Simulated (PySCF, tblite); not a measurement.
# bromoketene (C2HBrO): isotopologues and vibrational averages

How do isotopes change the rotational constants and shieldings of bromoketene (C2HBrO) (`O=C=CBr`)?

Computed with tblite 0.8.0 (tight binding) and PySCF 2.14.0 (DFT, with response routines of our own); each step states its level. Atoms count from 0 throughout.

## 1. The starting structure

5 atoms, charge 0, multiplicity 1; geometry from: force field or distance geometry start.

Bonds of the start (Å): C1–C2 1.24, C2–Br3 1.92, C2–H4 1.10, O0–C1 1.31.

## 2. GFN2-xTB relaxation, lowest of a short conformer search

The job: settings as JSON, then the geometry in Å.

```
{"job": {"xc": "GFN2-xTB", "basis": "xTB", "kind": "relax"}, "charge": 0, "multiplicity": 1}
O      2.062300    -0.458700     0.145500
C      0.813600    -0.071000     0.006300
C     -0.378600     0.267500    -0.034500
Br    -1.771700    -1.047200    -0.104800
H     -0.691100     1.320800    -0.081300
```

On the command line:

```bash
$ OMP_NUM_THREADS=1 python ens_run.py task.json out
```

This one command runs the whole study; its stages follow in the order run.

Standard output:

```text
step      E/eV     max force
  0    -349.62754   13.247
  1    -347.74660   37.086
  2    -350.31237    6.322
  3    -350.53524    3.875
  4    -350.61343    1.469
  5    -350.62303    0.210
  6    -350.62444    0.145
  7    -350.62596    0.072
  8    -350.62615    0.057
  9    -350.62660    0.049
 10    -350.62667    0.028
 11    -350.62671    0.023
 12    -350.62674    0.028
 13    -350.62682    0.041
 14    -350.62691    0.043
 15    -350.62700    0.035
 16    -350.62706    0.032
 17    -350.62709    0.022
 18    -350.62711    0.016
 19    -350.62711    0.007
 20    -350.62712    0.005
 21    -350.62712    0.007
 22    -350.62712    0.009
 23    -350.62712    0.008
 24    -350.62712    0.004
 25    -350.62712    0.001
```

Relaxing gained 1.000 eV and moved the atoms by 0.06 Å on average (rms).

## 3. Tight optimisation and Hessian

The job: settings as JSON, then the geometry in Å.

```
{"job": {"xc": "B3LYP", "basis": "pcSseg-1", "grid": 2, "temperatures": [400, 500], "kind": "geom"}, "charge": 0, "multiplicity": 1}
O      1.968221    -0.450267     0.119721
C      0.869479    -0.092063     0.042913
C     -0.365678     0.288271    -0.042961
Br    -1.735546    -1.039744    -0.104143
H     -0.701988     1.305213    -0.084271
```

Standard output:

```text
step   0  E = -74175.2802692 eV  max force = 1.03317
step   1  E = -74175.2953870 eV  max force = 0.18979
step   2  E = -74175.2964906 eV  max force = 0.06958
step   3  E = -74175.2966629 eV  max force = 0.01269
step   4  E = -74175.2966682 eV  max force = 0.00351
step   5  E = -74175.2966684 eV  max force = 0.00093
step   6  E = -74175.2966684 eV  max force = 0.00093
step   7  E = -74175.2966685 eV  max force = 0.00098
harmonic wavenumbers (cm-1): 157.8 467.5 510.6 522.4 739.5 1112.2 1297.8 2216.3 3236.5
```

Run time: 2.2 min. Hardware: 1 thread of Intel Xeon Platinum 8488C, shared host; peak memory 0.5 GiB.

## 4. Displacements along the modes, parent

The job: settings as JSON, then the geometry in Å.

```
{"job": {"xc": "B3LYP", "basis": "pcSseg-1", "grid": 2, "temperatures": [400, 500], "kind": "vib", "mass_numbers": [16, 12, 12, 79, 1]}, "charge": 0, "multiplicity": 1}
O      1.982733    -0.426481     0.120240
C      0.869568    -0.099314     0.043088
C     -0.385732     0.269308    -0.044205
Br    -1.758983    -1.043480    -0.105474
H     -0.673099     1.311377    -0.082390
```

Standard output:

```text
mode    cm-1    km/mol   phi_rrr   E(+)/cm-1  E(-)/cm-1
  1    157.84     2.15      -5.3      28.62      29.00
  2    467.46    80.36      -0.6     103.06     101.91
  3    510.62     4.47      57.8      94.19      90.03
  4    522.36    11.37       2.1      94.43      94.42
  5    739.46     2.83     -69.4     130.80     135.79
  6   1112.21     3.69      21.1     201.89     200.32
  7   1297.75     6.44     152.0     239.38     228.46
  8   2216.32   641.88    -315.0     388.41     411.07
  9   3236.47    37.85    1976.8     659.04     517.18
```

It took 1.8 min on 1 thread of Intel Xeon Platinum 8488C, shared host; peak memory 0.53 GiB.

## 5. Displacements along the modes, 2H at atom 4

The job: settings as JSON, then the geometry in Å.

```
{"job": {"xc": "B3LYP", "basis": "pcSseg-1", "grid": 2, "temperatures": [400, 500], "kind": "vib", "mass_numbers": [16, 12, 12, 79, 2]}, "charge": 0, "multiplicity": 1}
O      1.982733    -0.426481     0.120240
C      0.869568    -0.099314     0.043088
C     -0.385732     0.269308    -0.044205
Br    -1.758983    -1.043480    -0.105474
H     -0.673099     1.311377    -0.082390
```

Standard output:

```text
mode    cm-1    km/mol   phi_rrr   E(+)/cm-1  E(-)/cm-1
  1    156.32     2.14      -4.8      28.36      28.71
  2    369.30    39.35       0.4      74.71      73.85
  3    508.41     4.41      57.5      93.78      89.64
  4    521.17    20.68      -2.0      94.12      94.27
  5    672.78     2.96     -75.3     118.68     124.10
  6    875.55     0.33     -40.0     156.46     159.36
  7   1268.62     7.23     211.3     236.16     220.95
  8   2204.51   565.01    -313.9     386.23     408.81
  9   2396.62   103.81    1122.5     474.32     393.69
```

Run time: 1.7 min. Hardware: 1 thread of Intel Xeon Platinum 8488C, shared host; peak memory 0.53 GiB.

## 6. Displacements along the modes, 13C at atom 1

The job: settings as JSON, then the geometry in Å.

```
{"job": {"xc": "B3LYP", "basis": "pcSseg-1", "grid": 2, "temperatures": [400, 500], "kind": "vib", "mass_numbers": [16, 13, 12, 79, 1]}, "charge": 0, "multiplicity": 1}
O      1.982733    -0.426481     0.120240
C      0.869568    -0.099314     0.043088
C     -0.385732     0.269308    -0.044205
Br    -1.758983    -1.043480    -0.105474
H     -0.673099     1.311377    -0.082390
```

Standard output:

```text
mode    cm-1    km/mol   phi_rrr   E(+)/cm-1  E(-)/cm-1
  1    157.14     2.14       5.2      28.87      28.50
  2    467.46    80.61       0.6     101.88     103.04
  3    500.44     4.35      51.1      92.12      88.44
  4    507.72    10.34      -2.2      91.77      91.76
  5    731.30     2.65      73.8     134.48     129.17
  6   1109.61     3.66      19.5     201.40     199.94
  7   1297.50     6.32     153.1     239.38     228.37
  8   2156.21   607.94    -310.2     377.72     400.03
  9   3236.44    37.33    1977.0     659.04     517.17
```

Wall time 99 s (1 thread of Intel Xeon Platinum 8488C, shared host); peak memory 0.51 GiB.

## 7. Displacements along the modes, 13C at atom 1, 2H at atom 4

The job: settings as JSON, then the geometry in Å.

```
{"job": {"xc": "B3LYP", "basis": "pcSseg-1", "grid": 2, "temperatures": [400, 500], "kind": "vib", "mass_numbers": [16, 13, 12, 79, 2]}, "charge": 0, "multiplicity": 1}
O      1.982733    -0.426481     0.120240
C      0.869568    -0.099314     0.043088
C     -0.385732     0.269308    -0.044205
Br    -1.758983    -1.043480    -0.105474
H     -0.673099     1.311377    -0.082390
```

Standard output:

```text
mode    cm-1    km/mol   phi_rrr   E(+)/cm-1  E(-)/cm-1
  1    155.68     2.12       4.7      28.59      28.26
  2    369.05    38.78       0.4      74.64      73.77
  3    498.51     4.31      50.5      91.74      88.11
  4    506.68    20.47       2.1      91.64      91.49
  5    669.00     2.78     -78.3     117.86     123.50
  6    867.91     0.45     -40.2     155.11     158.03
  7   1268.38     6.97     211.6     236.13     220.89
  8   2147.19   558.63    -321.3     375.64     398.76
  9   2393.82    75.67    1167.6     475.57     391.70
```

Run time: 98 s. Hardware: 1 thread of Intel Xeon Platinum 8488C, shared host; peak memory 0.51 GiB.

## 8. Displacements along the modes, 13C at atom 2

The job: settings as JSON, then the geometry in Å.

```
{"job": {"xc": "B3LYP", "basis": "pcSseg-1", "grid": 2, "temperatures": [400, 500], "kind": "vib", "mass_numbers": [16, 12, 13, 79, 1]}, "charge": 0, "multiplicity": 1}
O      1.982733    -0.426481     0.120240
C      0.869568    -0.099314     0.043088
C     -0.385732     0.269308    -0.044205
Br    -1.758983    -1.043480    -0.105474
H     -0.673099     1.311377    -0.082390
```

Standard output:

```text
mode    cm-1    km/mol   phi_rrr   E(+)/cm-1  E(-)/cm-1
  1    156.57     2.13      -4.9      28.40      28.76
  2    462.70    82.28      -0.6     102.14     100.98
  3    506.17     4.31      63.5      93.59      89.02
  4    520.56     8.22       2.1      94.09      94.14
  5    725.07     2.82     -61.7     128.48     132.91
  6   1108.16     3.62      22.9     201.12     199.42
  7   1267.28     5.24     133.8     233.29     223.67
  8   2210.44   642.17    -334.6     386.65     410.72
  9   3226.16    36.07    1968.6     656.85     515.59
```

It took 100 s on 1 thread of Intel Xeon Platinum 8488C, shared host; peak memory 0.51 GiB.

## 9. Displacements along the modes, 81Br at atom 3

The job: settings as JSON, then the geometry in Å.

```
{"job": {"xc": "B3LYP", "basis": "pcSseg-1", "grid": 2, "temperatures": [400, 500], "kind": "vib", "mass_numbers": [16, 12, 12, 81, 1]}, "charge": 0, "multiplicity": 1}
O      1.982733    -0.426481     0.120240
C      0.869568    -0.099314     0.043088
C     -0.385732     0.269308    -0.044205
Br    -1.758983    -1.043480    -0.105474
H     -0.673099     1.311377    -0.082390
```

Standard output:

```text
mode    cm-1    km/mol   phi_rrr   E(+)/cm-1  E(-)/cm-1
  1    157.46     2.14      -5.4      28.55      28.94
  2    467.44    80.36      -0.6     103.06     101.91
  3    509.55     4.47      57.8      94.00      89.84
  4    522.36    11.38       2.1      94.42      94.42
  5    739.10     2.83     -69.0     130.75     135.71
  6   1112.18     3.69      21.2     201.89     200.31
  7   1297.73     6.44     152.0     239.38     228.46
  8   2216.32   641.88    -315.0     388.41     411.07
  9   3236.47    37.85    1976.8     659.04     517.18
```

It took 100 s on 1 thread of Intel Xeon Platinum 8488C, shared host; peak memory 0.51 GiB.

## 10. Displacements along the modes, 81Br at atom 3, 2H at atom 4

The job: settings as JSON, then the geometry in Å.

```
{"job": {"xc": "B3LYP", "basis": "pcSseg-1", "grid": 2, "temperatures": [400, 500], "kind": "vib", "mass_numbers": [16, 12, 12, 81, 2]}, "charge": 0, "multiplicity": 1}
O      1.982733    -0.426481     0.120240
C      0.869568    -0.099314     0.043088
C     -0.385732     0.269308    -0.044205
Br    -1.758983    -1.043480    -0.105474
H     -0.673099     1.311377    -0.082390
```

Standard output:

```text
mode    cm-1    km/mol   phi_rrr   E(+)/cm-1  E(-)/cm-1
  1    155.95     2.13      -4.8      28.30      28.65
  2    369.28    39.35       0.4      74.71      73.84
  3    507.34     4.41      57.7      93.59      89.44
  4    521.17    20.68      -2.0      94.13      94.27
  5    672.38     2.97     -74.8     118.63     124.01
  6    875.54     0.33     -40.0     156.46     159.36
  7   1268.60     7.22     211.4     236.15     220.94
  8   2204.51   565.01    -313.9     386.23     408.81
  9   2396.61   103.81    1122.5     474.32     393.69
```

Wall time 1.7 min (1 thread of Intel Xeon Platinum 8488C, shared host); peak memory 0.51 GiB.

## 11. Vibrational averages by isotopologue

The job: settings as JSON, then the geometry in Å.

```
{"job": {"xc": "B3LYP", "basis": "pcSseg-1", "grid": 2, "temperatures": [400, 500], "kind": "iso"}, "charge": 0, "multiplicity": 1}
O      1.982733    -0.426481     0.120240
C      0.869568    -0.099314     0.043088
C     -0.385732     0.269308    -0.044205
Br    -1.758983    -1.043480    -0.105474
H     -0.673099     1.311377    -0.082390
```

Standard output:

```text
parent
  Be/MHz 31477.258 2049.628 1924.327
  B0/MHz 31513.557 2044.42 1917.926
  ZPE/cm-1 5130.2
  <sigma>(0 K)/ppm -98.831 -30.551 142.457 2315.074 26.993
2H at atom 4
  Be/MHz 25614.365 2045.836 1894.52
  B0/MHz 25611.399 2041.351 1888.728
  ZPE/cm-1 4486.6
  <sigma>(0 K)/ppm -99.584 -30.750 142.693 2319.472 27.082
13C at atom 1
  Be/MHz 31421.189 2022.543 1900.227
  B0/MHz 31459.604 2017.457 1893.978
  ZPE/cm-1 5081.9
  <sigma>(0 K)/ppm -98.505 -30.475 142.499 2315.253 26.995
13C at atom 1, 2H at atom 4
  Be/MHz 25587.755 2018.988 1871.331
  B0/MHz 25585.661 2014.603 1865.67
  ZPE/cm-1 4438.1
  <sigma>(0 K)/ppm -99.257 -30.674 142.734 2319.649 27.084
13C at atom 2
  Be/MHz 30162.533 2045.644 1915.719
  B0/MHz 30195.57 2040.564 1909.411
  ZPE/cm-1 5091.6
  <sigma>(0 K)/ppm -98.767 -30.539 142.517 2315.771 26.997
81Br at atom 3
  Be/MHz 31444.526 2034.591 1910.945
  B0/MHz 31480.935 2029.414 1904.593
  ZPE/cm-1 5129.3
  <sigma>(0 K)/ppm -98.830 -30.551 142.460 2315.125 26.993
81Br at atom 3, 2H at atom 4
  Be/MHz 25587.497 2030.661 1881.354
  B0/MHz 25584.683 2026.199 1875.607
  ZPE/cm-1 4485.7
  <sigma>(0 K)/ppm -99.583 -30.750 142.696 2319.520 27.082
```

Rotational constants (MHz) at equilibrium and in the ground state:

```csv
isotopologue,Be,B0,zero-point change (cm⁻¹)
parent,"31477.3, 2049.6, 1924.3","31513.6, 2044.4, 1917.9",0.0
2H at atom 4,"25614.4, 2045.8, 1894.5","25611.4, 2041.4, 1888.7",-643.6
13C at atom 1,"31421.2, 2022.5, 1900.2","31459.6, 2017.5, 1894.0",-48.3
"13C at atom 1, 2H at atom 4","25587.8, 2019.0, 1871.3","25585.7, 2014.6, 1865.7",-692.1
13C at atom 2,"30162.5, 2045.6, 1915.7","30195.6, 2040.6, 1909.4",-38.7
81Br at atom 3,"31444.5, 2034.6, 1910.9","31480.9, 2029.4, 1904.6",-0.9
"81Br at atom 3, 2H at atom 4","25587.5, 2030.7, 1881.4","25584.7, 2026.2, 1875.6",-644.6
```

Shieldings of the first species (ppm): at equilibrium, the vibrational parts at 0 K, and the averages:

| atom | equilibrium | anharmonic | harmonic | 0 K | 400 K | 500 K |
| --- | --- | --- | --- | --- | --- | --- |
| O0 | -87.45 | -1.25 | -10.13 | -98.83 | -98.96 | -99.46 |
| C1 | -27.91 | -0.41 | -2.24 | -30.55 | -30.25 | -30.24 |
| C2 | 146.40 | -1.01 | -2.94 | 142.46 | 142.03 | 141.78 |
| Br3 | 2359.71 | -13.20 | -31.43 | 2315.07 | 2295.00 | 2286.13 |
| H4 | 27.48 | 0.02 | -0.51 | 26.99 | 26.97 | 26.95 |

Isotope effects on the shieldings at 0 K (ppb; positive means more shielded):

```
atom  2H at atom 4  13C at atom 1  13C at atom 1, 2H at atom 4  13C at atom 2  81Br at atom 3  81Br at atom 3, 2H at atom 4
  O0          -753            326                         -426             65               2                          -752
  C1          -199             76                         -123             12               0                          -200
  C2           236             42                          277             60               3                           238
 Br3          4397            179                         4575            697              51                          4446
  H4            89              2                           92              5               0                            90
```

## 12. Summary of results

| quantity | value |
| --- | --- |
| point group | Cs |
| B0 of the first species | 31513.6, 2044.4, 1917.9 MHz |
| zero-point energy | 5130 cm⁻¹ |
| zero-point change of σ(Br3) | -44.63 ppm |

Zero-point motion changes the shielding of Br3 most, by -44.63 ppm. The largest secondary isotope effect is 4575 ppb on Br3, 2 bonds from the change (13C at atom 1, 2H at atom 4). The job flags a low mode; perturbation theory is less sure for low modes. Spin-orbit coupling is left out, which matters at and beside the heavy atoms.
